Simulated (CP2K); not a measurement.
# PM6 run of CH4O2Sn (SMILES O=[CH][SnH2][OH])

What is the vertical singlet–triplet gap of CH4O2Sn at PM6? 

Program for the calculation: CP2K 2026.2.

3 further runs of the same task are left out: 3 that didn't finish.

**1. The structure to begin with**

The species is CH4O2Sn (8 atoms), meant as a singlet with charge 0. SMILES: `O=[CH][SnH2][OH]`. The shape comes from GFN2-xTB, which is rough for such elements, and wasn't checked as a minimum. This is one conformer, not always the lowest.

Bond lengths: O1–C2 1.188 Å, C2–Sn3 2.245 Å, Sn3–O4 1.962 Å, C2–H5 1.100 Å, Sn3–H6 1.695 Å, Sn3–H7 1.710 Å, O4–H8 0.955 Å. Angles: O1–C2–Sn3 122.7°, C2–Sn3–O4 109.4°, O1–C2–H5 121.6°, Sn3–C2–H5 115.7°, C2–Sn3–H6 116.1°, C2–Sn3–H7 115.0°, O4–Sn3–H6 102.2°, O4–Sn3–H7 106.3°, Sn3–O4–H8 116.5°, H6–Sn3–H7 106.7°.

**2. A single-point energy at PM6**

gas.inp reads:

```
&force_eval
 method Quickstep
 &dft
  charge 0
  multiplicity 1
  &qs
   method PM6
   eps_default 1.0E-10
   &se
    &coulomb
     cutoff [angstrom] 50
     rc_range [angstrom] 0
    &end
    &exchange
     cutoff [angstrom] 50
     rc_range [angstrom] 0
    &end
   &end
  &end
  &poisson
   periodic NONE
   poisson_solver ANALYTIC
  &end
  &scf
   scf_guess ATOMIC
   eps_scf 1.0E-06
   max_scf 150
   added_mos 2
   &diagonalization
    algorithm STANDARD
   &end
   &mixing
    method DIRECT_P_MIXING
    alpha 0.4
   &end
  &end
  &print
   &moments
    periodic F
    reference COM
    max_moment 1
   &end
   &mo ON
    energies T
    occupation_numbers T
    ndigits 6
    &each
     qs_scf 0
    &end
    add_last NUMERIC
   &end
   &hirshfeld OFF
   &end
  &end
 &end
 &subsys
  &cell
   abc [angstrom] 13.2 13.9 14
   periodic NONE
  &end
  &coord
   O     -1.026140    -0.108760    -2.019240
   C     -0.483760     0.695320    -1.333670
   Sn     0.446710     0.175490     0.642280
   O     -0.197450    -1.584830     1.222280
   H     -0.411030     1.751970    -1.631990
   H      0.018100     1.163950     1.951390
   H      2.154240     0.081980     0.634000
   H     -0.500680    -2.175120     0.534940
  &end
  &topology
   &center_coordinates
   &end
  &end
 &end
&end

&global
 project_name gas
 run_type ENERGY
 print_level MEDIUM
&end
```

On the command line:

```
OMP_NUM_THREADS=1 cp2k.psmp -i gas.inp > gas.out 2>&1
```

Standard output:

```text
CP2K| version string:                                       CP2K version 2026.2
[...]
 GLOBAL| Method name                                                        CP2K
[...]
 GLOBAL| Run type                                                         ENERGY
[...]
                             - Atoms:                                          8
[...]
                             - Spherical basis functions:                     20
[...]
 Number of electrons:                                                         24
[...]
     1 P_Mix/Diag. 0.40E+00    0.0     0.74419480       -25.4368814499 -2.54E+01
[...]
    18 DIIS/Diag.  0.93E-07    0.0     0.00000018       -30.5725816084 -2.48E-12
  *** SCF run converged in    18 steps ***
  Core-core repulsion energy [eV]:                           1238.90257485331176
  Core Hamiltonian energy [eV]:                             -1383.18174668023630
  Two-electron integral energy [eV]:                        -1375.28616361075296
  Electronic energy [eV]:                                   -2070.82482848561267
  Total energy [eV]:                                         -831.92225363230114
  Atomic reference energy [eV]:                               830.52751124418364
  Heat of formation [kcal/mol]:                               -32.16352610267039
[...]
 SE_DIPOLE| Moment [Debye]         -1.87814588      -3.38053207       0.24408898
 SE_DIPOLE| Derivative [a.u.]       0.00000000       0.00000000       0.00000000
 ENERGY| Total FORCE_EVAL ( QS ) energy [hartree]            -30.572581608408655
[...]
```

It took 0.86 s on 1 thread of Intel Xeon 6975P-C (Granite Rapids), shared host; peak memory 0.18 GiB.

**3. The triplet, same level**

gas.inp reads:

```
&GLOBAL
 PROJECT gas
 RUN_TYPE ENERGY
 PRINT_LEVEL MEDIUM
&END GLOBAL

&FORCE_EVAL
 METHOD Quickstep
 &DFT
  MULTIPLICITY 3
  UKS T
  &QS
   METHOD PM6
   EPS_DEFAULT 1.0E-10
   &SE
    &COULOMB
     CUTOFF [angstrom] 50
     RC_RANGE [angstrom] 0
    &END COULOMB
    &EXCHANGE
     CUTOFF [angstrom] 50
     RC_RANGE [angstrom] 0
    &END EXCHANGE
   &END SE
  &END QS
  &POISSON
   PERIODIC NONE
   POISSON_SOLVER ANALYTIC
  &END POISSON
  &SCF
   SCF_GUESS ATOMIC
   EPS_SCF 1.0E-06
   MAX_SCF 80
   ADDED_MOS 4
   &DIAGONALIZATION
    ALGORITHM STANDARD
   &END DIAGONALIZATION
   &MIXING
    METHOD DIRECT_P_MIXING
    ALPHA 0.4
   &END MIXING
  &END SCF
  &PRINT
   &MOMENTS
    PERIODIC F
    REFERENCE COM
    MAX_MOMENT 1
   &END MOMENTS
   &MO ON
    ENERGIES T
    OCCUPATION_NUMBERS T
    NDIGITS 6
    &EACH
     QS_SCF 0
    &END EACH
    ADD_LAST NUMERIC
   &END MO
   &HIRSHFELD OFF
   &END HIRSHFELD
  &END PRINT
 &END DFT
 &SUBSYS
  &CELL
   ABC 13.2 13.9 14
   PERIODIC NONE
  &END CELL
  &COORD
   O     -1.026140    -0.108760    -2.019240
   C     -0.483760     0.695320    -1.333670
   Sn     0.446710     0.175490     0.642280
   O     -0.197450    -1.584830     1.222280
   H     -0.411030     1.751970    -1.631990
   H      0.018100     1.163950     1.951390
   H      2.154240     0.081980     0.634000
   H     -0.500680    -2.175120     0.534940
  &END COORD
  &TOPOLOGY
   &CENTER_COORDINATES
   &END CENTER_COORDINATES
  &END TOPOLOGY
 &END SUBSYS
&END FORCE_EVAL
```

On the command line:

```
OMP_NUM_THREADS=1 cp2k.psmp -i gas.inp -o gas.out
```

Standard output:

```text
CP2K| version string:                                       CP2K version 2026.2
[...]
 GLOBAL| Method name                                                        CP2K
[...]
 GLOBAL| Run type                                                         ENERGY
[...]
                             - Atoms:                                          8
[...]
                             - Spherical basis functions:                     20
[...]
 Number of electrons:                                                         13
[...]
     1 P_Mix/Diag. 0.40E+00    0.0     0.37116380       -25.4368814499 -2.54E+01
[...]
    22 DIIS/Diag.  0.29E-06    0.0     0.00000094       -30.5255728832 -6.99E-12
  *** SCF run converged in    22 steps ***
  Core-core repulsion energy [eV]:                           1238.90257485331176
  Core Hamiltonian energy [eV]:                             -1379.96556203027717
  Two-electron integral energy [eV]:                        -1379.16018797798802
  Electronic energy [eV]:                                   -2069.54565601927106
  Total energy [eV]:                                         -830.64308116595953
  Atomic reference energy [eV]:                               830.52751124418364
  Heat of formation [kcal/mol]:                                -2.66510592019510
[...]
 SE_DIPOLE| Moment [Debye]         -1.89493043      -2.45842300      -0.23194638
 SE_DIPOLE| Derivative [a.u.]       0.00000000       0.00000000       0.00000000
 ENERGY| Total FORCE_EVAL ( QS ) energy [hartree]            -30.525572883197000
[...]
```

It took 0.9 s on 1 thread of Intel Xeon 6975P-C (Granite Rapids), shared host; peak memory 0.19 GiB.

**4. Results**

Level: PM6.

| quantity | value |
| --- | --- |
| singlet: total energy | -30.57258 Eh |
| singlet: dipole moment | 3.87 D |
| singlet: HOMO energy | -9.16 eV |
| singlet: LUMO energy | -0.01 eV |
| singlet: HOMO–LUMO gap | 9.15 eV |
| singlet: heat of formation | -32.2 kcal/mol |
| triplet: total energy | -30.52557 Eh |
| triplet: dipole moment | 3.11 D |
| triplet: HOMO energy (highest over α and β) | -7.93 eV |
| triplet: LUMO energy (lowest over α and β) | -1.59 eV |
| triplet: heat of formation | -2.7 kcal/mol |
| vertical energy of the triplet above the singlet | 1.279 eV |

**Reading.** At this shape the triplet lies 1.28 eV (123 kJ/mol) above the singlet.
